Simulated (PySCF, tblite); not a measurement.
# C₅H₁₅GeNSi: geometry, infrared bands and NMR shifts

Wanted: the infrared bands and NMR shifts of C₅H₁₅GeNSi (`C=C[N]([GeH2][SiH3])C(C)C`), by calculation.

The runs use tblite 0.8.0 and PySCF 2.14.0, with density-fitted response routines of our own; the level of theory stands in each step. All values are computed, except where a source is named. Atoms are numbered from 0 throughout.

**1. The starting structure**

23 atoms, charge 0, multiplicity 1; geometry from: force field or distance geometry start.

Bonds of the start (Å): C0–C1 1.32, C1–N2 1.46, N2–Ge3 1.83, Ge3–Si4 2.28, N2–C5 1.45, C5–C6 1.51, C5–C7 1.51, C0–H8 1.09, C0–H9 1.07, C1–H10 1.09, Ge3–H11 1.58, Ge3–H12 1.55, Si4–H13 1.48, Si4–H14 1.48, Si4–H15 1.48, C5–H16 1.10, C6–H17 1.11, C6–H18 1.11, C6–H19 1.12, C7–H20 1.13, C7–H21 1.10, C7–H22 1.12.

**2. Optimising the geometry with GFN2-xTB**

What the job is given:

```
{"job": {"kind": "relax", "xc": "GFN2-xTB", "basis": "xTB"}, "charge": 0, "multiplicity": 1}
C      0.892300     2.292200    -0.430100
C     -0.259400     1.696100    -0.188100
N     -0.168900     0.325100     0.292800
Ge     1.197700    -0.177900     1.407400
Si     2.834300    -1.410800     0.404100
C     -1.155200    -0.670900    -0.095100
C     -2.479700    -0.136600     0.403900
C     -1.243200    -0.623400    -1.599300
H      0.913400     3.319700    -0.783900
H      1.826400     1.790700    -0.286400
H     -1.228600     2.181700    -0.313700
H      0.632300    -0.950700     2.668400
H      1.834400     1.110400     1.997600
H      2.536400    -1.642100    -1.023300
H      4.113900    -0.666800     0.428600
H      3.099500    -2.691800     1.099400
H     -0.909900    -1.672000     0.292800
H     -3.213300    -0.346700    -0.403300
H     -2.443300     0.921800     0.734000
H     -2.767700    -0.820800     1.239200
H     -2.190100    -1.190400    -1.853100
H     -0.364600    -1.046500    -2.102500
H     -1.461300     0.436400    -1.879400
```

Run with:

```bash
> OMP_NUM_THREADS=1 python probes_run.py task.json out
```

This one command runs all jobs of the session in turn.

What it wrote:

```text
step      E/eV     max force
  0    -677.16299    2.438
  1    -677.47750    1.096
  2    -677.63044    0.952
  3    -677.73824    1.006
  4    -677.82304    0.636
  5    -677.86917    0.522
  6    -677.91250    0.513
  7    -677.94594    0.423
  8    -677.96758    0.343
  9    -677.98219    0.340
 10    -677.99418    0.377
 11    -678.00586    0.299
 12    -678.01616    0.259
 13    -678.02487    0.201
 14    -678.03218    0.188
 15    -678.03820    0.187
 16    -678.04293    0.188
 17    -678.04604    0.113
 18    -678.04824    0.099
 19    -678.05078    0.125
 20    -678.05438    0.209
 21    -678.05940    0.258
 22    -678.06556    0.238
 23    -678.07164    0.163
 24    -678.07639    0.141
 25    -678.07983    0.118
 26    -678.08242    0.102
 27    -678.08502    0.107
 28    -678.08880    0.176
 29    -678.09398    0.228
 30    -678.09912    0.170
 31    -678.10243    0.125
 32    -678.10448    0.120
 33    -678.10655    0.142
 34    -678.10910    0.159
 35    -678.11173    0.123
 36    -678.11410    0.113
 37    -678.11652    0.128
 38    -678.11950    0.208
 39    -678.12324    0.225
 40    -678.12711    0.171
 41    -678.13058    0.162
 42    -678.13396    0.161
 43    -678.13834    0.184
 44    -678.14222    0.166
 45    -678.14566    0.148
 46    -678.14910    0.163
 47    -678.15314    0.146
 48    -678.15769    0.166
 49    -678.16197    0.224
 50    -678.16751    0.167
 51    -678.17232    0.136
 52    -678.17557    0.137
 53    -678.18022    0.150
 54    -678.18320    0.150
 55    -678.18532    0.121
 56    -678.18710    0.113
 57    -678.18850    0.069
 58    -678.19042    0.133
 59    -678.19149    0.130
 60    -678.19291    0.073
 61    -678.19357    0.047
 62    -678.19412    0.073
 63    -678.19481    0.108
 64    -678.19581    0.122
 65    -678.19686    0.092
 66    -678.19768    0.051
 67    -678.19833    0.066
 68    -678.19895    0.089
 69    -678.19978    0.097
 70    -678.20053    0.080
 71    -678.20125    0.065
 72    -678.20188    0.062
 73    -678.20255    0.069
 74    -678.20334    0.081
 75    -678.20427    0.070
 76    -678.20519    0.081
 77    -678.20602    0.071
 78    -678.20679    0.073
 79    -678.20771    0.075
 80    -678.20887    0.080
 81    -678.21002    0.069
 82    -678.21091    0.061
 83    -678.21163    0.063
 84    -678.21238    0.061
 85    -678.21327    0.075
 86    -678.21401    0.064
 87    -678.21471    0.051
 88    -678.21525    0.047
 89    -678.21595    0.048
 90    -678.21635    0.049
 91    -678.21691    0.045
 92    -678.21730    0.039
 93    -678.21767    0.042
 94    -678.21798    0.037
 95    -678.21831    0.041
 96    -678.21868    0.051
 97    -678.21905    0.048
 98    -678.21934    0.036
 99    -678.21953    0.041
100    -678.21973    0.043
101    -678.22012    0.043
102    -678.22086    0.068
103    -678.22179    0.074
104    -678.22264    0.067
105    -678.22324    0.070
106    -678.22378    0.057
107    -678.22456    0.067
108    -678.22586    0.069
109    -678.22744    0.069
110    -678.22822    0.054
111    -678.22868    0.046
112    -678.22911    0.050
113    -678.22979    0.066
114    -678.23076    0.083
115    -678.23193    0.094
116    -678.23310    0.078
117    -678.23398    0.070
118    -678.23451    0.049
119    -678.23511    0.064
120    -678.23589    0.057
121    -678.23687    0.064
122    -678.23754    0.053
123    -678.23804    0.046
124    -678.23851    0.045
125    -678.23914    0.056
126    -678.23984    0.055
127    -678.24041    0.043
128    -678.24079    0.041
129    -678.24112    0.040
130    -678.24149    0.045
131    -678.24187    0.044
132    -678.24220    0.035
133    -678.24249    0.033
134    -678.24274    0.032
135    -678.24296    0.033
136    -678.24314    0.031
137    -678.24330    0.031
138    -678.24346    0.026
139    -678.24364    0.031
140    -678.24388    0.036
141    -678.24419    0.038
142    -678.24455    0.050
143    -678.24489    0.038
144    -678.24518    0.044
145    -678.24547    0.043
146    -678.24579    0.039
147    -678.24615    0.047
148    -678.24648    0.040
149    -678.24677    0.039
150    -678.24701    0.031
151    -678.24727    0.039
152    -678.24753    0.035
153    -678.24776    0.038
154    -678.24796    0.039
155    -678.24813    0.033
156    -678.24827    0.028
157    -678.24839    0.022
158    -678.24847    0.020
159    -678.24856    0.021
160    -678.24867    0.031
161    -678.24884    0.035
162    -678.24908    0.038
163    -678.24932    0.040
164    -678.24954    0.037
165    -678.24974    0.042
166    -678.24992    0.027
167    -678.25005    0.020
168    -678.25012    0.021
169    -678.25019    0.026
170    -678.25028    0.025
171    -678.25038    0.015
172    -678.25046    0.014
173    -678.25050    0.017
174    -678.25053    0.019
175    -678.25057    0.014
176    -678.25061    0.010
177    -678.25063    0.011
178    -678.25065    0.013
179    -678.25069    0.018
180    -678.25074    0.020
181    -678.25079    0.015
182    -678.25082    0.011
183    -678.25084    0.010
```

Relaxation path: (not every step is listed)

```tsv
step	energy from step 0 (eV)	largest force (eV/Å)
0	0.0000	2.4384
1	-0.3145	1.0959
2	-0.4674	0.9524
3	-0.5752	1.0056
4	-0.6600	0.6365
5	-0.7062	0.5221
6	-0.7495	0.5133
7	-0.7829	0.4226
8	-0.8046	0.3432
25	-0.9168	0.1175
42	-0.9710	0.1613
59	-1.0285	0.1301
76	-1.0422	0.0812
93	-1.0547	0.0417
110	-1.0652	0.0541
127	-1.0774	0.0429
144	-1.0822	0.0436
161	-1.0858	0.0351
178	-1.0877	0.0130
179	-1.0877	0.0184
180	-1.0877	0.0197
181	-1.0878	0.0148
182	-1.0878	0.0110
183	-1.0879	0.0095
```

Close pairs (by a distance rule), those that changed most:

```tsv
bond	before (Å)	after (Å)	change (Å)
C1–N2	1.456	1.374	-0.082
Ge3–Si4	2.281	2.352	+0.071
Ge3–H11	1.583	1.519	-0.064
C7–H20	1.132	1.087	-0.045
C7–H22	1.118	1.087	-0.030
Ge3–H12	1.554	1.523	-0.030
C6–H19	1.117	1.088	-0.030
C6–H17	1.111	1.087	-0.023
```

The next job starts from the end point, and lists it.

**3. Infrared spectrum with GFN2-xTB**

What the job is given:

```
{"job": {"kind": "ir", "xc": "GFN2-xTB", "basis": "xTB"}, "charge": 0, "multiplicity": 1}
C      1.138717     2.152568    -0.130932
C      0.063579     1.385082    -0.289449
N     -0.186884     0.212971     0.381676
Ge     1.160169    -0.567728     1.383483
Si     3.086053    -0.918453     0.078906
C     -1.404405    -0.506835     0.051400
C     -2.655800     0.318503     0.354420
C     -1.402376    -1.003628    -1.395960
H      1.252058     3.065417    -0.685754
H      1.914545     1.915202     0.580721
H     -0.698462     1.687711    -0.996756
H      0.434111    -1.785594     1.928708
H      1.314011     0.313997     2.615963
H      2.746496    -0.820492    -1.341153
H      4.133276     0.053446     0.389959
H      3.620770    -2.258077     0.333192
H     -1.422565    -1.386021     0.708061
H     -3.542374    -0.301746     0.246266
H     -2.744978     1.166357    -0.320004
H     -2.610591     0.693252     1.374552
H     -2.289057    -1.603019    -1.587157
H     -0.519600    -1.615525    -1.575703
H     -1.391446    -0.170406    -2.094359
```

What it wrote:

```text
mode    cm-1     km/mol
  1      27.0      0.48
  2      37.0      0.28
  3      67.0      0.04
  4      86.7      0.30
  5     116.0      0.29
  6     160.7      1.91
  7     191.0      3.81
  8     204.8      1.52
  9     214.2      3.36
 10     243.6      6.82
 11     294.1      6.09
 12     336.4     42.49
 13     356.6      5.73
 14     407.2      9.98
 15     433.1     21.39
 16     467.1     20.68
 17     471.7      7.79
 18     489.2      2.19
 19     622.8     31.87
 20     623.5     25.19
 21     638.1    117.65
 22     687.0    505.71
 23     759.5     18.87
 24     775.1    340.39
 25     780.8    223.22
 26     785.8    146.16
 27     867.8    112.61
 28     878.4      9.67
 29     938.4      3.02
 30     949.4     15.12
 31     966.5      1.13
 32     977.7     11.97
 33    1055.4      4.86
 34    1116.9     15.24
 35    1135.1     14.46
 36    1187.1     50.22
 37    1247.3    172.16
 38    1310.7      8.59
 39    1314.5      4.42
 40    1359.4     16.45
 41    1397.7      7.88
 42    1411.4     35.86
 43    1414.2     15.80
 44    1488.7      0.43
 45    1490.7      1.18
 46    1498.0      2.73
 47    1500.7      1.62
 48    1684.7    184.74
 49    1802.6    435.63
 50    1883.5    523.97
 51    2246.0    247.85
 52    2255.8    240.10
 53    2265.1    314.81
 54    2896.5     40.78
 55    3014.4     43.07
 56    3031.3      5.10
 57    3033.1     25.61
 58    3033.8     27.03
 59    3038.0     32.48
 60    3038.8     32.81
 61    3044.9     67.31
 62    3067.0     97.32
 63    3140.3     50.87
```

The strongest bands and the atoms that carry them (share of the mass-weighted mode):

```tsv
cm⁻¹	km/mol	atoms
687	505.7	H11 71 %
775	340.4	H13 35 %, H14 33 %, H11 10 %
781	223.2	H13 40 %, H15 29 %, H14 18 %
1803	435.6	H12 75 %, H11 24 %
1884	524.0	H11 75 %, H12 24 %
2246	247.8	H15 95 %
2256	240.1	H13 88 %
2265	314.8	H14 89 %
```

**4. Nuclear shieldings: PBE0/pcSseg-1**

Settings changed since step 3:

```diff
@@ -1,2 +1,2 @@
-{"job": {"kind": "ir", "xc": "GFN2-xTB", "basis": "xTB"}, "charge": 0, "multiplicity": 1}
+{"job": {"kind": "nmr", "xc": "PBE0", "basis": "pcSseg-1"}, "charge": 0, "multiplicity": 1}
 C      1.138717     2.152568    -0.130932
```

Level: GIAO PBE0/pcSseg-1 NMR shielding, non-relativistic, gas phase.

What it wrote:

```text
coarse grid: 81928 points
cycle   1  E = -2619.7287924562  dE =  2.312e-03  |g| = 9.534e-01  |ddm| = 4.271e+00
cycle   2  E = -2619.6966069485  dE =  3.219e-02  |g| = 9.853e-01  |ddm| = 1.201e+00
cycle   3  E = -2619.8233314594  dE = -1.267e-01  |g| = 9.017e-02  |ddm| = 7.646e-01
cycle   4  E = -2619.8246740356  dE = -1.343e-03  |g| = 3.438e-02  |ddm| = 1.025e-01
cycle   5  E = -2619.8249234075  dE = -2.494e-04  |g| = 8.374e-03  |ddm| = 3.029e-02
cycle   6  E = -2619.8249369581  dE = -1.355e-05  |g| = 2.788e-03  |ddm| = 1.037e-02
cycle   7  E = -2619.8249386180  dE = -1.660e-06  |g| = 1.345e-03  |ddm| = 3.850e-03
final grid: 172576 points
cycle   8  E = -2619.8248756502  dE =  8.878e-07  |g| = 2.480e-03  |ddm| = 4.880e-03
cycle   9  E = -2619.8248713929  dE =  4.257e-06  |g| = 4.857e-03  |ddm| = 6.454e-03
cycle  10  E = -2619.8248771548  dE = -5.762e-06  |g| = 2.280e-04  |ddm| = 4.329e-03
cycle  11  E = -2619.8248771670  dE = -1.223e-08  |g| = 3.203e-05  |ddm| = 2.334e-04
cycle  12  E = -2619.8248771672  dE = -1.801e-10  |g| = 6.528e-06  |ddm| = 3.047e-05
converged SCF energy = -2619.8248771672

GIAO shielding tensors (ppm)
atom      isotropic    diamagn.    paramagn.     s11        s22        s33       span
  0 C      100.582     258.179    -157.597     22.600    117.930    161.217    138.617
  1 C       40.562     256.008    -215.446    -69.633     46.583    144.736    214.368
  2 N      173.713     336.992    -163.279    123.095    183.355    214.689     91.595
  3 Ge    1466.110    2760.636   -1294.526   1305.338   1405.771   1687.221    381.883
  4 Si     457.367     880.639    -423.272    441.714    458.771    471.616     29.903
  5 C      129.091     242.433    -113.342    110.921    114.726    161.627     50.705
  6 C      161.590     247.983     -86.392    141.261    157.426    186.085     44.824
  7 C      161.010     249.638     -88.628    140.317    157.693    185.020     44.703
  8 H       27.772      31.019      -3.247     24.999     26.181     32.135      7.136
  9 H       28.220      34.726      -6.506     24.399     26.856     33.405      9.007
 10 H       25.052      34.572      -9.520     21.605     23.727     29.823      8.218
 11 H       27.111      32.066      -4.955     20.247     24.170     36.917     16.670
 12 H       26.385      31.195      -4.810     19.771     21.731     37.653     17.882
 13 H       27.916      29.339      -1.423     23.719     27.375     32.655      8.935
 14 H       27.828      28.704      -0.876     23.757     25.607     34.119     10.362
 15 H       28.182      28.550      -0.367     24.391     25.609     34.548     10.157
 16 H       28.529      34.155      -5.626     23.256     30.717     31.614      8.358
 17 H       30.727      29.598       1.128     26.403     27.953     37.824     11.422
 18 H       30.402      31.293      -0.891     26.535     29.653     35.018      8.483
 19 H       30.451      30.654      -0.203     26.066     28.930     36.357     10.291
 20 H       30.805      30.809      -0.005     26.322     28.131     37.962     11.641
 21 H       30.628      32.616      -1.988     25.829     30.463     35.592      9.762
 22 H       30.378      32.547      -2.169     27.028     29.555     34.553      7.525
```

Run time: 73 s. Hardware: 1 thread of Arm Neoverse V1, shared host; peak memory 1.2 GiB.

Shifts follow as δ = σ(reference) − σ, with reference shieldings (ppm) from runs at the same level and on the same kind of geometry: ¹H TMS 31.72, ¹³C TMS 186.9, ²⁹Si TMS 349.2, ¹⁵N NH3 267.7, ⁷³Ge GeMe4 1331. The references are single molecules in the gas phase, so shifts against H2O, NH3, PH3, H3PO4 or CFCl3 are not on the usual liquid scales and can be off by tens of ppm. Atoms listed in one row are averaged.

```tsv
atoms	environment	σ (ppm)	δ (ppm)
C1	alkene carbon bearing nitrogen	40.6	146.4
C0	β carbon of an enol-ether or enamine type C=C	100.6	86.3
C5	sp3 CH bonded to N	129.1	57.8
C6, C7	methyl carbon	161.3	25.6
H10	hydrogen on an alkene carbon bearing nitrogen	25.05	6.67
H11, H12	hydrogen on a germanium bonded to N, Si	26.75	4.97
H8	hydrogen on a β carbon of an enol-ether or enamine type C=C	27.77	3.95
H13, H14, H15	hydrogen on a silicon bonded to Ge	27.98	3.74
H9	hydrogen on a β carbon of an enol-ether or enamine type C=C	28.22	3.50
H16	hydrogen on an sp3 CH bonded to N	28.53	3.19
H17, H18, H19, H20, H21, H22	hydrogen on a methyl carbon	30.57	1.15
N2	enamine nitrogen	173.7	94.0
Ge3	germanium bonded to N, Si, 2 H	1466	-135
Si4	silicon bonded to Ge, 3 H	457.4	-108.2
```

The run also stored atomic charges by several schemes (e):

```tsv
atoms	Mulliken	IAO	Hirshfeld	ESP fit
C0	-0.30	-0.44	-0.17	-0.70
C1	0.13	-0.03	0.00	-0.01
N2	-0.83	-0.40	-0.14	-0.21
Ge3	0.20	0.46	0.29	0.22
Si4	0.36	0.30	0.22	0.24
C5	-0.15	0.01	0.03	0.43
C6, C7	-0.20	-0.43	-0.12	-0.56
```

Mayer bond orders: C0–C1 1.87, C1–N2 1.05, N2–Ge3 0.75, Ge3–Si4 0.88, N2–C5 0.92, C5–C6 1.04, C5–C7 1.03.

**5. What came out**

| quantity | value |
| --- | --- |
| strongest single infrared mode (GFN2-xTB) | 1884 cm⁻¹, 524 km/mol |
| zero-point energy (GFN2-xTB) | 111.9 kcal/mol |
| ¹³C shifts against TMS (PBE0/pcSseg-1, means over atoms taken as alike) | 146.4, 86.3, 57.8, 25.6 ppm |
| ¹H shifts against TMS (PBE0/pcSseg-1, means over atoms taken as alike) | 6.67, 4.97, 3.95, 3.74, 3.50, 3.19, 1.15 ppm |
| ¹⁵N shifts against NH3 (PBE0/pcSseg-1) | 94.0 ppm |
| ⁷³Ge shifts against GeMe4 (PBE0/pcSseg-1) | -135 ppm |
| ²⁹Si shifts against TMS (PBE0/pcSseg-1) | -108.2 ppm |

What this shows: The optimisation took 183 steps and gained 1.088 eV; among the close pairs (by a distance rule), C1–N2 changed most, from 1.456 to 1.374 Å. No mode is imaginary among the 63: a minimum at this level. The strongest single mode, at 1884 cm⁻¹, moves mainly H11. GFN2-xTB is a fitted tight-binding method: band positions and strengths are rough. Its intensities can rank the bands wrongly. C1 (alkene carbon bearing nitrogen) lies farthest downfield among carbon, at 146.4 ppm; an sp2 carbon further deshielded by the attached heteroatom. H10 (hydrogen on an alkene carbon bearing nitrogen) lies farthest downfield among hydrogen, at 6.67 ppm; olefinic region. At PBE0/pcSseg-1: The largest span, 382 ppm, is at Ge3, where the paramagnetic term is -1295 ppm. Spin-orbit coupling is left out, which matters for shieldings and couplings at and beside the heavy atoms.
